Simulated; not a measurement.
**Ge5Br: one candidate of a structure search**

The task: take a trial cell of Ge5Br to zero force and stress.

Computed with an electronic-structure code (DFT PBE, scalar-relativistic, plane waves, PAW, unless a step's input says otherwise).

## Step 1: Starting point

It takes space group P3m1 (No. 156, trigonal). Conventional cell: a = 5.838 Å, b = 5.838 Å, c = 9.147 Å, α = 90.00°, β = 90.00°, γ = 120.00°. Ge (site symmetry 3m) is surrounded by 1 Ge at 1.25 Å. Ge (site symmetry m) has 1 Br at 1.59 Å as nearest neighbours. Br (site symmetry 3m) has 3 Ge at 1.59 Å as nearest neighbours.

As a file:

```cif
data_structure
_symmetry_space_group_name_H-M 'P3m1'
_symmetry_Int_Tables_number 156
_cell_length_a 5.8378
_cell_length_b 5.8378
_cell_length_c 9.1471
_cell_angle_alpha 90.000
_cell_angle_beta 90.000
_cell_angle_gamma 120.000
_cell_volume 269.97
loop_
_atom_site_label
_atom_site_type_symbol
_atom_site_symmetry_multiplicity
_atom_site_Wyckoff_symbol
_atom_site_fract_x
_atom_site_fract_y
_atom_site_fract_z
_atom_site_occupancy
Ge1 Ge 1 c 0.66667 0.33333 0.95653 1
Ge2 Ge 3 d 0.44912 0.55088 0.24973 1
Ge3 Ge 1 c 0.66667 0.33333 0.81953 1
Br1 Br 1 b 0.33333 0.66667 0.36751 1
```

A structure generator made this guess: random cell by space group and Wyckoff sites (P3m1, No. 156). The dimensions are guesses.

## Step 2: The guess as it stands, on a coarse mesh

File input.yaml:

```yaml
crystal:
  lattice:
    - [5.83777552, 0.0, 0.0]
    - [-2.91888776, 5.05566191, 0.0]
    - [0.0, 0.0, 9.14708161]
  atoms:
    - { symbol: Ge, position: [0.66666667, 0.33333333, 0.95653293] }
    - { symbol: Ge, position: [0.44911915, 0.55088085, 0.24972991] }
    - { symbol: Ge, position: [0.44911915, 0.89823831, 0.24972991] }
    - { symbol: Ge, position: [0.10176169, 0.55088085, 0.24972991] }
    - { symbol: Ge, position: [0.66666667, 0.33333333, 0.81953026] }
    - { symbol: Br, position: [0.33333333, 0.66666667, 0.36751371] }
basis:
  ecutwfc: 420
kpoints:
  mp_grid: { grid: [3, 3, 2] }
hamiltonian:
  xc: pbe
scf:
  occupations: { method: gaussian, width: 0.1 }
  lower_state_search: "off"
output:
  forces: true
  stress: true
  eigenvalues: true
```

Launch:

```console
> dft run input.yaml --threads 1 --pin off --max-ram 2560MiB --backend cpu --events-out ev --progress --plain --runs-dir out
```

The log of the run (excerpt; [...] marks lines left out):

```text
Warning: RAYON_NUM_THREADS=1 ignored (pool sized by the plan → 1); use --threads N
[...]
Pseudopotentials: kind: paw
Pseudopotential: Ge, paw, valence charge 14, recommended cutoff 420 eV (normal), Ge.paw
Pseudopotential: Br, paw, valence charge 7, recommended cutoff 420 eV (normal), Br.paw
Functional definition: PBE
[...]
Crystal: 6 atoms, lattice volume = 269.965 Å³
Basis set: ecut = 420 eV, 5215 PW (Γ), exchange–correlation on 80×80×128 points (8 copies of the dense FFT grid, shifted against one another)
Bands: 47, of which v1, the nominal top of the filled ones, is band 39 counted from 1 (38 counted from 0)
Symmetry: 6 space group operations
Space group: P3m1 (ITA 156), of the structure as read, at distance tolerance 6.5e-5 Å
[...]
SCF converged after 15 iterations
Free energy (F): -24175.645025 eV
[...]
E sigma→0 (E₀):  -24175.611755 eV
Entropy (-TS):   -0.066540 eV (-11.090 meV/atom)
Fermi energy:    0.272591 eV
[...]
--- Forces (eV/Å), atoms counted from 1 ---
  atom   1  Ge     0.00000000    -0.00000000   130.51652663
  atom   2  Ge    42.28244081   -24.41177859   -35.15274473
  atom   3  Ge    -0.00000000    48.82355717   -35.15274473
  atom   4  Ge   -42.28244081   -24.41177859   -35.15274473
  atom   5  Ge    -0.00000000     0.00000000  -130.61925886
  atom   6  Br     0.00000000     0.00000000   105.56063270
[...]
--- Stress (GPa, compression-positive) ---
       50.484158       0.000000       0.000000
        0.000000      50.484158      -0.000000
        0.000000      -0.000000     164.583874
  P = ⅓ Tr σ = 88.5174 GPa (885.174 kbar)
--- Band table (eV; the first three rows and the last of 6) ---
[...]
```

It took 10 s on 1 thread of Intel Xeon Platinum 8259CL at 2.50GHz (Skylake/Cascade Lake), shared host; peak memory 0.48 GiB.

The probe gives pressure 88.5 GPa, largest force 130.62 eV/Å, gap on this mesh none (metal). A guess like this is first relaxed loosely on the coarse mesh.

(Continued in part 2 of 4.)
